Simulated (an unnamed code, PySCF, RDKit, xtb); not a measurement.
# C12H9NO2Te: which of the isomers drawn lies lowest?, part 2 of 2

Which of a sample of isomers of C12H9NO2Te is the most stable in the gas at 298.15 K, and what are its properties? The sample is small against all isomers, and the most stable one of this formula need not be in it. One structure proposed beforehand is put among the starts (marked given), to see whether the search confirms or beats it.

xtb, the unnamed code and PySCF; isolated molecules. The steps go on from the part before.

## 7. After refinement

| label | spin | r2SCAN-D4/def2-SVP (kcal/mol) | PBE-D3(BJ)/def2-SVP, relaxed (kcal/mol) | time |
| --- | --- | --- | --- | --- |
| c252a | singlet | 0.0 | 0.0 | 29 s |
| c154b | singlet | 13.9 | 10.6 | 75 s |
| c154a | singlet | 12.0 | 10.6 | 66 s |

c252a: Some bond lengths: C1–C2 1.345 Å, C2–C3 1.502 Å, C4–C5 1.388 Å, C5–C6 1.420 Å, C6–C7 1.432 Å, C7–C8 1.391 Å, C8–C9 1.422 Å, C6–C10 1.453 Å, C10–C11 1.423 Å, C4–C12 1.433 Å, C11–C12 1.385 Å, C9–N13 1.323 Å, C10–N13 1.364 Å, C3–O14 1.434 Å, C4–O14 1.364 Å, C2–O15 1.378 Å. Some angles: C1–C2–C3 125.9°, C1–C2–O15 119.8°, C3–C2–O15 114.3°, C2–C3–O14 111.2°, C4–C5–C6 121.1°, C5–C4–C12 120.0°, C5–C4–O14 119.9°, C12–C4–O14 120.1°, C5–C6–C7 124.6°, C5–C6–C10 118.7°.

c154b: Some bond lengths: C1–C2 1.375 Å, C3–C4 1.485 Å, C5–C6 1.371 Å, C6–C7 1.441 Å, C7–C8 1.419 Å, C9–C10 1.404 Å, C7–C11 1.427 Å, C10–C11 1.401 Å, C1–C12 1.434 Å, C3–C12 1.379 Å, C8–N13 1.334 Å, C9–N13 1.348 Å, C2–O14 1.362 Å, C3–O14 1.375 Å, C4–O15 1.445 Å, C5–O15 1.345 Å. Some angles: C1–C2–O14 110.3°, C2–C1–C12 106.1°, C3–C4–O15 113.4°, C4–C3–C12 133.4°, C4–C3–O14 117.2°, C12–C3–O14 109.3°, C5–C6–C7 118.3°, C6–C5–O15 122.5°, C6–C5–Te16 111.7°, O15–C5–Te16 125.7°.

c154a: Some bond lengths: C1–C2 1.376 Å, C3–C4 1.488 Å, C5–C6 1.372 Å, C6–C7 1.446 Å, C7–C8 1.418 Å, C9–C10 1.405 Å, C7–C11 1.427 Å, C10–C11 1.400 Å, C1–C12 1.433 Å, C3–C12 1.379 Å, C8–N13 1.335 Å, C9–N13 1.347 Å, C2–O14 1.361 Å, C3–O14 1.373 Å, C4–O15 1.449 Å, C5–O15 1.343 Å. Some angles: C1–C2–O14 110.4°, C2–C1–C12 106.0°, C3–C4–O15 114.4°, C4–C3–C12 132.9°, C4–C3–O14 117.6°, C12–C3–O14 109.4°, C5–C6–C7 117.2°, C6–C5–O15 130.8°, C6–C5–Te16 112.8°, O15–C5–Te16 116.3°.

## 8. Are they minima? Harmonic frequencies

The lowest few in one piece go on as finalists. In this search the thermal terms come from GFN2-xTB at its own nearest minimum. The first, c154a:

start.xyz reads:

```xyz
25
c154a
C     -3.750383     1.132156     1.170195
C     -3.063251     1.803157     0.184881
C     -2.715504    -0.343698    -0.185201
C     -2.095835    -1.489221    -0.905781
C      0.161290    -1.514137    -0.096932
C      0.561168    -0.285373    -0.558678
C      1.934709     0.095153    -0.317137
C      2.530791     1.319561    -0.712988
C      4.570710     0.761110     0.186675
C      4.111987    -0.487533     0.637917
C      2.776763    -0.821162     0.380864
C     -3.525708    -0.262269     0.928297
N      3.802334     1.648401    -0.473687
O     -2.433479     0.921599    -0.638659
O     -1.023055    -2.141999    -0.183577
Te     1.722843    -2.574445     0.892291
H     -4.348688     1.582254     1.969774
H     -2.935027     2.862350    -0.059689
H     -1.732889    -1.157974    -1.902735
H     -2.837307    -2.297959    -1.046840
H     -0.127327     0.406460    -1.063819
H      1.916437     2.062095    -1.256616
H      5.618720     1.057395     0.371804
H      4.792215    -1.166735     1.173291
H     -3.911503    -1.109199     1.506343
```

The run is started by

```
$ xtb start.xyz --gfn 2 --ohess tight
```

Output, shortened:

```text
* xtb version 6.7.1
[...]
          :  # basis functions                  79          :
[...]
          :  # electrons                        80          :
[...]
          :  Hamiltonian                  GFN2-xTB          :
[...]
          :  net charge                          0          :
          :  unpaired electrons                  0          :
[...]
   *** convergence criteria satisfied after 16 iterations ***
[...]
   *** GEOMETRY OPTIMIZATION CONVERGED AFTER 36 ITERATIONS ***
[...]
   *** convergence criteria satisfied after 3 iterations ***
[...]
         ::                     SUMMARY                     ::
         :::::::::::::::::::::::::::::::::::::::::::::::::::::
         :: total energy             -44.390715459591 Eh    ::
         :: gradient norm              0.000242762635 Eh/a0 ::
         :: HOMO-LUMO gap              3.065305959672 eV    ::
         ::.................................................::
         :: SCC energy               -44.998792277298 Eh    ::
         :: -> isotropic ES            0.030705696654 Eh    ::
         :: -> anisotropic ES          0.002061182976 Eh    ::
         :: -> anisotropic XC          0.016716708224 Eh    ::
         :: -> dispersion             -0.028630875020 Eh    ::
         :: repulsion energy           0.608076817707 Eh    ::
         :: add. restraining           0.000000000000 Eh    ::
         :: total charge              -0.000000000000 e     ::
         :::::::::::::::::::::::::::::::::::::::::::::::::::::
[...]
        40        2.0000           -0.3629681              -9.8769 (HOMO)
        41                         -0.2503202              -6.8116 (LUMO)
[...]
molecular dipole:
                 x           y           z       tot (Debye)
 q only:       -0.679      -0.387       0.195
   full:       -1.046      -0.515       0.083       2.972
molecular quadrupole (traceless):
[...]
          | TOTAL ENERGY              -44.390715459572 Eh   |
          | TOTAL ENTHALPY            -44.198159387171 Eh   |
          | TOTAL FREE ENERGY         -44.254709294046 Eh   |
          | GRADIENT NORM               0.000242698032 Eh/α |
[...]
```

## 9. Zero-point energy and free-energy terms

As xtb prints them, at 298.15 K, with its own treatment of low modes:

| label | SMILES | spin | lowest mode (cm⁻¹) | zero-point (kcal/mol) | G − E (kcal/mol) |
| --- | --- | --- | --- | --- | --- |
| c252a | C=C1COc2cc3c([TeH])ccnc3cc2O1 | singlet | 42 | 109.1 | 83.0 |
| c154b | c1coc(COc2cc3cnccc3[te]2)c1 | singlet | 13 | 111.5 | 85.5 |
| c154a | c1coc(COc2cc3cnccc3[te]2)c1 | singlet | 22 | 111.6 | 85.3 |

## 10. Energies at the top level

Each finalist gets a single point at PBE0-D4/def2-TZVP.

c252a, PBE0-D4/def2-TZVP:

input.yaml reads:

```yaml
crystal:
  periodic: [false, false, false]
  atoms:
    - symbol: C
      position_ang: [-0.047621, -0.986511, -5.237504]
    - symbol: C
      position_ang: [0.284042, -1.101594, -3.939151]
    - symbol: C
      position_ang: [1.680330, -1.132410, -3.387182]
    - symbol: C
      position_ang: [0.860212, -0.402305, -1.331297]
    - symbol: C
      position_ang: [1.105100, -0.015903, -0.021201]
    - symbol: C
      position_ang: [0.122602, -0.187459, 0.989607]
    - symbol: C
      position_ang: [0.283622, 0.206761, 2.356694]
    - symbol: C
      position_ang: [-0.735735, -0.067197, 3.262179]
    - symbol: C
      position_ang: [-1.910429, -0.724569, 2.803777]
    - symbol: C
      position_ang: [-1.136702, -0.821225, 0.639488]
    - symbol: C
      position_ang: [-1.368390, -1.192436, -0.714499]
    - symbol: C
      position_ang: [-0.404850, -0.974607, -1.685045]
    - symbol: "N"
      position_ang: [-2.121612, -1.080949, 1.547330]
    - symbol: O
      position_ang: [1.822062, -0.228811, -2.282755]
    - symbol: O
      position_ang: [-0.703428, -1.269215, -2.992410]
    - symbol: Te
      position_ang: [2.065558, 1.138592, 3.111474]
    - symbol: H
      position_ang: [0.736786, -0.883786, -5.998283]
    - symbol: H
      position_ang: [-1.100265, -1.013971, -5.551901]
    - symbol: H
      position_ang: [1.930091, -2.165503, -3.044708]
    - symbol: H
      position_ang: [2.414385, -0.825509, -4.153056]
    - symbol: H
      position_ang: [2.090197, 0.406957, 0.221146]
    - symbol: H
      position_ang: [2.169044, 2.233529, 1.837333]
    - symbol: H
      position_ang: [-0.661633, 0.237728, 4.316546]
    - symbol: H
      position_ang: [-2.718681, -0.943618, 3.526107]
    - symbol: H
      position_ang: [-2.335670, -1.639259, -0.980109]
basis:
  gaussian:
    orbitals: def2-TZVP
hamiltonian:
  xc: {name: PBE0}
  dispersion: d4
```

The run is started by

```
$ dft run input.yaml --threads 8 --pin off --max-ram 13920MiB --events-out events.jsonl --progress --plain --runs-dir runs
```

Output:

```text
Warning: RAYON_NUM_THREADS=8 ignored (pool sized by the plan → 8); use --threads N
Functional definition: PBE0
  name "PBE0"
  parameter a = 0.25
  parameter kappa = 0.804
  parameter beta = 0.06672455060314922
  exchange = (1 - a)*pbe_x(kappa = kappa, mu = beta*pi^2/3) + a*exact_x
  correlation = pbe_c(beta = beta)
3451 factors; their error is unknown
mean field evaluation 1: about -25421.6233 eV, gradient 1.0e2 eV
mean field evaluation 2: about -25116.7357 eV, gradient 2.9e2 eV
mean field evaluation 4: about -25445.5616 eV, gradient 5.2e1 eV
mean field evaluation 8: about -25452.3974 eV, gradient 8.0e-1 eV
mean field evaluation 16: about -25452.5522 eV, gradient 8.3e-3 eV
mean field -25452.55224118 eV, -935.3640425037 hartree, gradient 6.2e-5 eV, S^2 0.000000; 0 other end points of the search recorded, 0 dependent functions left out
reference -25452.55229011 eV, -935.3640443018 hartree; 64, 64 occupied and 505, 505 virtual orbitals, 3451 factors
Total energy: -25453.42296229 eV, -935.3960409146 hartree
```

Wall time 13 s (8 threads of Intel Xeon Platinum 8375C at 2.90GHz (Ice Lake), shared host); peak memory 3.5 GiB.

## 11. c154a at PBE0-D4/def2-TZVP

input.yaml reads:

```yaml
basis:
  gaussian:
    orbitals: def2-TZVP
crystal:
  periodic: [false, false, false]
  atoms:
    - {symbol: C, position_ang: [-3.750383, 1.132156, 1.170195]}
    - {symbol: C, position_ang: [-3.063251, 1.803157, 0.184881]}
    - {symbol: C, position_ang: [-2.715504, -0.343698, -0.185201]}
    - {symbol: C, position_ang: [-2.095835, -1.489221, -0.905781]}
    - {symbol: C, position_ang: [0.161290, -1.514137, -0.096932]}
    - {symbol: C, position_ang: [0.561168, -0.285373, -0.558678]}
    - {symbol: C, position_ang: [1.934709, 0.095153, -0.317137]}
    - {symbol: C, position_ang: [2.530791, 1.319561, -0.712988]}
    - {symbol: C, position_ang: [4.570710, 0.761110, 0.186675]}
    - {symbol: C, position_ang: [4.111987, -0.487533, 0.637917]}
    - {symbol: C, position_ang: [2.776763, -0.821162, 0.380864]}
    - {symbol: C, position_ang: [-3.525708, -0.262269, 0.928297]}
    - {symbol: "N", position_ang: [3.802334, 1.648401, -0.473687]}
    - {symbol: O, position_ang: [-2.433479, 0.921599, -0.638659]}
    - {symbol: O, position_ang: [-1.023055, -2.141999, -0.183577]}
    - {symbol: Te, position_ang: [1.722843, -2.574445, 0.892291]}
    - {symbol: H, position_ang: [-4.348688, 1.582254, 1.969774]}
    - {symbol: H, position_ang: [-2.935027, 2.862350, -0.059689]}
    - {symbol: H, position_ang: [-1.732889, -1.157974, -1.902735]}
    - {symbol: H, position_ang: [-2.837307, -2.297959, -1.046840]}
    - {symbol: H, position_ang: [-0.127327, 0.406460, -1.063819]}
    - {symbol: H, position_ang: [1.916437, 2.062095, -1.256616]}
    - {symbol: H, position_ang: [5.618720, 1.057395, 0.371804]}
    - {symbol: H, position_ang: [4.792215, -1.166735, 1.173291]}
    - {symbol: H, position_ang: [-3.911503, -1.109199, 1.506343]}
hamiltonian:
  xc: {name: PBE0}
  dispersion: d4
```

The run is started by

```
$ dft run input.yaml --threads 8 --pin off --max-ram 13920MiB --events-out events.jsonl --progress --plain --runs-dir runs
```

Output, shortened:

```text
Warning: RAYON_NUM_THREADS=8 ignored (pool sized by the plan → 8); use --threads N
[... 7 set-up lines as earlier in the session ...]
3451 factors; their error is unknown
mean field evaluation 1: about -25424.0430 eV, gradient 1.0e2 eV
mean field evaluation 2: about -25231.8156 eV, gradient 2.4e2 eV
mean field evaluation 4: about -25449.7320 eV, gradient 3.1e1 eV
mean field evaluation 8: about -25451.9926 eV, gradient 7.9e-1 eV
mean field evaluation 16: about -25452.1367 eV, gradient 1.1e-2 eV
mean field -25452.13667445 eV, -935.3487707083 hartree, gradient 3.2e-5 eV, S^2 0.000000; 0 other end points of the search recorded, 0 dependent functions left out
reference -25452.13672158 eV, -935.3487724401 hartree; 64, 64 occupied and 505, 505 virtual orbitals, 3451 factors
Total energy: -25452.97441769 eV, -935.3795572043 hartree
```

Wall time 13 s (8 threads of Intel Xeon Platinum 8375C at 2.90GHz (Ice Lake), shared host); peak memory 3.4 GiB.

## 12. The ranking

Energies in kcal/mol from c252a; G adds the thermal terms to the PBE0-D4/def2-TZVP energy. The columns left of the relaxed level are at the tight-binding geometries.

| label | SMILES | spin | GFN2-xTB | HF/STO-3G | r2SCAN-D4/def2-SVP | PBE-D3(BJ)/def2-SVP | PBE0-D4/def2-TZVP | G | share at equilibrium |
| --- | --- | --- | --- | --- | --- | --- | --- | --- | --- |
| c252a | C=C1COc2cc3c([TeH])ccnc3cc2O1 | singlet | 0.0 | 0.0 | 0.0 | 0.0 | 0.0 | 0.0 | 100.0 % |
| c154a | c1coc(COc2cc3cnccc3[te]2)c1 | singlet | 9.1 | 2.6 | 12.0 | 10.6 | 10.3 | 12.7 | < 0.1 % |
| c154b | c1coc(COc2cc3cnccc3[te]2)c1 | singlet | 6.5 | 8.0 | 13.9 | 10.6 | 10.9 | 13.4 | < 0.1 % |

Lowest found: c252a, `C=C1COc2cc3c([TeH])ccnc3cc2O1`, a singlet. Some bond lengths: C1–C2 1.345 Å, C2–C3 1.502 Å, C4–C5 1.388 Å, C5–C6 1.420 Å, C6–C7 1.432 Å, C7–C8 1.391 Å, C8–C9 1.422 Å, C6–C10 1.453 Å, C10–C11 1.423 Å, C4–C12 1.433 Å, C11–C12 1.385 Å, C9–N13 1.323 Å, C10–N13 1.364 Å, C3–O14 1.434 Å, C4–O14 1.364 Å, C2–O15 1.378 Å. Some angles: C1–C2–C3 125.9°, C1–C2–O15 119.8°, C3–C2–O15 114.3°, C2–C3–O14 111.2°, C4–C5–C6 121.1°, C5–C4–C12 120.0°, C5–C4–O14 119.9°, C12–C4–O14 120.1°, C5–C6–C7 124.6°, C5–C6–C10 118.7°.

```xyz
25

C    -0.0476   -0.9865   -5.2375
C     0.2840   -1.1016   -3.9392
C     1.6803   -1.1324   -3.3872
C     0.8602   -0.4023   -1.3313
C     1.1051   -0.0159   -0.0212
C     0.1226   -0.1875    0.9896
C     0.2836    0.2068    2.3567
C    -0.7357   -0.0672    3.2622
C    -1.9104   -0.7246    2.8038
C    -1.1367   -0.8212    0.6395
C    -1.3684   -1.1924   -0.7145
C    -0.4048   -0.9746   -1.6850
N    -2.1216   -1.0809    1.5473
O     1.8221   -0.2288   -2.2828
O    -0.7034   -1.2692   -2.9924
Te    2.0656    1.1386    3.1115
H     0.7368   -0.8838   -5.9983
H    -1.1003   -1.0140   -5.5519
H     1.9301   -2.1655   -3.0447
H     2.4144   -0.8255   -4.1531
H     2.0902    0.4070    0.2211
H     2.1690    2.2335    1.8373
H    -0.6616    0.2377    4.3165
H    -2.7187   -0.9436    3.5261
H    -2.3357   -1.6393   -0.9801
```

## 13. Density, orbitals and dipole (PBE0/def2-SVP)

input.yaml reads:

```yaml
crystal:
  periodic: [false, false, false]
  atoms:
    - {symbol: C, position_ang: [-0.047621, -0.986511, -5.237504]}
    - {symbol: C, position_ang: [0.284042, -1.101594, -3.939151]}
    - {symbol: C, position_ang: [1.680330, -1.132410, -3.387182]}
    - {symbol: C, position_ang: [0.860212, -0.402305, -1.331297]}
    - {symbol: C, position_ang: [1.105100, -0.015903, -0.021201]}
    - {symbol: C, position_ang: [0.122602, -0.187459, 0.989607]}
    - {symbol: C, position_ang: [0.283622, 0.206761, 2.356694]}
    - {symbol: C, position_ang: [-0.735735, -0.067197, 3.262179]}
    - {symbol: C, position_ang: [-1.910429, -0.724569, 2.803777]}
    - {symbol: C, position_ang: [-1.136702, -0.821225, 0.639488]}
    - {symbol: C, position_ang: [-1.368390, -1.192436, -0.714499]}
    - {symbol: C, position_ang: [-0.404850, -0.974607, -1.685045]}
    - {symbol: "N", position_ang: [-2.121612, -1.080949, 1.547330]}
    - {symbol: O, position_ang: [1.822062, -0.228811, -2.282755]}
    - {symbol: O, position_ang: [-0.703428, -1.269215, -2.992410]}
    - {symbol: Te, position_ang: [2.065558, 1.138592, 3.111474]}
    - {symbol: H, position_ang: [0.736786, -0.883786, -5.998283]}
    - {symbol: H, position_ang: [-1.100265, -1.013971, -5.551901]}
    - {symbol: H, position_ang: [1.930091, -2.165503, -3.044708]}
    - {symbol: H, position_ang: [2.414385, -0.825509, -4.153056]}
    - {symbol: H, position_ang: [2.090197, 0.406957, 0.221146]}
    - {symbol: H, position_ang: [2.169044, 2.233529, 1.837333]}
    - {symbol: H, position_ang: [-0.661633, 0.237728, 4.316546]}
    - {symbol: H, position_ang: [-2.718681, -0.943618, 3.526107]}
    - {symbol: H, position_ang: [-2.335670, -1.639259, -0.980109]}
basis:
  gaussian: {orbitals: def2-SVP}
magnetization: {spin_polarized: false, initial_magnetization: 0}
hamiltonian: {xc: pbe0}
output: {forces: true, orbitals: {seedname: orbitals}}
```

The run is started by

```
$ dft run input.yaml --threads 8 --pin off --max-ram 13920MiB --events-out events.jsonl --progress --plain --runs-dir runs
```

Output, shortened:

```text
Warning: RAYON_NUM_THREADS=8 ignored (pool sized by the plan → 8); use --threads N
[... 2 set-up lines as earlier in the session ...]
[...]
2960 factors; integrals over basis functions are off by at most 1.4e-3 eV
[...]
mean field -25432.76052862 eV, -934.6367104825 hartree, gradient 3.5e-5 eV, S^2 0.000000; 0 other end points of the search recorded, 0 dependent functions left out
[...]
reference -25432.76056945 eV, -934.6367119830 hartree; 64, 64 occupied and 217, 217 virtual orbitals, 2960 factors
Total energy: -25432.76056945 eV, -934.6367119830 hartree
Atom 0 at    -0.047621    -0.986511    -5.237504 Å, force     0.116701    -0.050891     0.448520 eV/Å
Atom 1 at     0.284042    -1.101594    -3.939151 Å, force    -0.310081     0.024162    -0.207828 eV/Å
Atom 2 at     1.680330    -1.132410    -3.387182 Å, force     0.095376     0.129367     0.230463 eV/Å
[...]
Atom 15 at     2.065558     1.138592     3.111474 Å, force    -0.206743     0.058770    -0.309545 eV/Å
Atom 16 at     0.736786    -0.883786    -5.998283 Å, force    -0.191024    -0.020137     0.192112 eV/Å
Atom 17 at    -1.100265    -1.013971    -5.551901 Å, force     0.264333     0.004342     0.089390 eV/Å
Atom 18 at     1.930091    -2.165503    -3.044708 Å, force    -0.073518     0.286808    -0.086146 eV/Å
Atom 19 at     2.414385    -0.825509    -4.153056 Å, force    -0.199572    -0.069690     0.204344 eV/Å
Atom 20 at     2.090197     0.406957     0.221146 Å, force    -0.253203    -0.110532    -0.083658 eV/Å
Atom 21 at     2.169044     2.233529     1.837333 Å, force    -0.024213    -0.171041     0.231746 eV/Å
Atom 22 at    -0.661633     0.237728     4.316546 Å, force    -0.018915    -0.085479    -0.270805 eV/Å
Atom 23 at    -2.718681    -0.943618     3.526107 Å, force     0.217636     0.050797    -0.216575 eV/Å
Atom 24 at    -2.335670    -1.639259    -0.980109 Å, force     0.247399     0.112391     0.051182 eV/Å
Dipole moment:     0.428128    -0.009286    -0.258021 e Å
```

Wall time 7.8 s (8 threads of Intel Xeon Platinum 8375C at 2.90GHz (Ice Lake), shared host); peak memory 1.4 GiB.

## 14. Electronic excitations (TD-PBE0/def2-SVPD)

An in-house driver calls PySCF's response routines at TD-PBE0/def2-SVPD; it has no typed input.

Output:

```text
coarse grid: 107920 points
cycle   1  E = -927.1042112240  dE = -1.804e+01  |g| = 4.093e+00  |ddm| = 4.718e+01
cycle   2  E = -704.9389796326  dE =  2.222e+02  |g| = 1.757e+01  |ddm| = 1.729e+02
cycle   3  E = -915.7348732512  dE = -2.108e+02  |g| = 4.960e+00  |ddm| = 1.683e+02
cycle   4  E = -926.8108856626  dE = -1.108e+01  |g| = 4.104e+00  |ddm| = 6.445e+01
cycle   5  E = -932.2032581683  dE = -5.392e+00  |g| = 2.030e+00  |ddm| = 1.250e+01
cycle   6  E = -931.8330975424  dE =  3.702e-01  |g| = 2.381e+00  |ddm| = 1.194e+01
cycle   7  E = -934.3864137966  dE = -2.553e+00  |g| = 9.317e-01  |ddm| = 7.564e+00
cycle   8  E = -934.6093799516  dE = -2.230e-01  |g| = 4.469e-01  |ddm| = 4.503e+00
cycle   9  E = -934.6560647637  dE = -4.668e-02  |g| = 2.092e-01  |ddm| = 1.997e+00
cycle  10  E = -934.6652112692  dE = -9.147e-03  |g| = 1.267e-01  |ddm| = 6.844e-01
cycle  11  E = -934.6699741331  dE = -4.763e-03  |g| = 4.838e-02  |ddm| = 5.298e-01
cycle  12  E = -934.6707541795  dE = -7.800e-04  |g| = 1.913e-02  |ddm| = 2.144e-01
cycle  13  E = -934.6708472734  dE = -9.309e-05  |g| = 8.401e-03  |ddm| = 8.442e-02
cycle  14  E = -934.6708610749  dE = -1.380e-05  |g| = 4.603e-03  |ddm| = 3.556e-02
cycle  15  E = -934.6708667256  dE = -5.651e-06  |g| = 1.769e-03  |ddm| = 2.731e-02
final grid: 230296 points
cycle  16  E = -934.6709410061  dE =  5.947e-07  |g| = 2.640e-03  |ddm| = 5.097e-02
cycle  17  E = -934.6709380729  dE =  2.933e-06  |g| = 4.423e-03  |ddm| = 2.714e-02
cycle  18  E = -934.6709426871  dE = -4.614e-06  |g| = 4.932e-04  |ddm| = 1.725e-02
cycle  19  E = -934.6709427488  dE = -6.166e-08  |g| = 1.074e-04  |ddm| = 1.782e-03
cycle  20  E = -934.6709427519  dE = -3.139e-09  |g| = 1.590e-05  |ddm| = 3.815e-04
cycle  21  E = -934.6709427520  dE = -5.321e-11  |g| = 1.019e-05  |ddm| = 8.960e-05
converged SCF energy = -934.6709427520

Static polarisability (au): isotropic 216.371, principal 117.934 210.984 320.196

Singlet excitations
state   eV       nm        f      main configurations
  1   3.5148    352.7   0.07478   H->L 0.86
  2   3.9258    315.8   0.08425   H-1->L 0.60, H->L+1 0.32
  3   4.0088    309.3   0.03060   H->L+1 0.43, H-1->L 0.22, H->L+2 0.14
  4   4.1196    301.0   0.02621   H-2->L 0.78, H-3->L 0.09
  5   4.2043    294.9   0.00136   H-3->L 0.87
  6   4.6872    264.5   0.09254   H->L+2 0.65, H->L+3 0.09
  7   4.8893    253.6   0.14266   H-2->L+1 0.38, H-1->L+1 0.24, H->L+3 0.11
  8   4.8929    253.4   0.01023   H-1->L+1 0.57, H->L+3 0.20

Triplet excitations (Tamm-Dancoff, eV): 2.7637 3.2514 3.3106
```

The roots found:

| excited state | energy (eV) | strength |
| --- | --- | --- |
| 1 | 3.515 | 0.0748 |
| 2 | 3.926 | 0.0843 |
| 3 | 4.009 | 0.0306 |
| 4 | 4.120 | 0.0262 |
| 5 | 4.204 | 0.0014 |
| 6 | 4.687 | 0.0925 |
| 7 | 4.889 | 0.1427 |
| 8 | 4.893 | 0.0102 |

## 15. Results

This closing draws on all 2 parts.

| quantity | value |
| --- | --- |
| lowest structure found | C=C1COc2cc3c([TeH])ccnc3cc2O1, singlet |
| next finalist | c1coc(COc2cc3cnccc3[te]2)c1, singlet, 12.7 kcal/mol higher in G |
| share at equilibrium, among the finalists | 100.0 % |
| funnel | 55 starts, 52 minima at GFN2-xTB, 8 screening runs, 2 rescued, 3 relaxed, 3 ranked |
| dipole moment (PBE0/def2-SVP) | 2.40 D |
| HOMO energy (PBE0/def2-SVP) | -6.21 eV |
| LUMO energy (PBE0/def2-SVP) | -1.77 eV |
| HOMO–LUMO gap (PBE0/def2-SVP) | 4.44 eV |
| lowest excitation (TD-PBE0/def2-SVPD) | 3.51 eV (f = 0.075) |
| lowest triplet excitation, same level, Tamm-Dancoff | 2.76 eV |

The search ends on `C=C1COc2cc3c([TeH])ccnc3cc2O1`. Among the finalists first place is clear (12.7 kcal/mol); structures outside the list aren't covered. GFN2-xTB, HF/STO-3G, r2SCAN-D4/def2-SVP and PBE-D3(BJ)/def2-SVP already put its bonding pattern lowest among the structures in one piece. Spin-orbit coupling, which matters for elements this heavy, is left out. One minimum inside the window was never screened. The search beats the structure proposed beforehand. The search is not exhaustive (a finite list of starts, one conformer a finalist), so a lower isomer can't be ruled out. Patterns outside the rules of the enumeration were met only by chance.
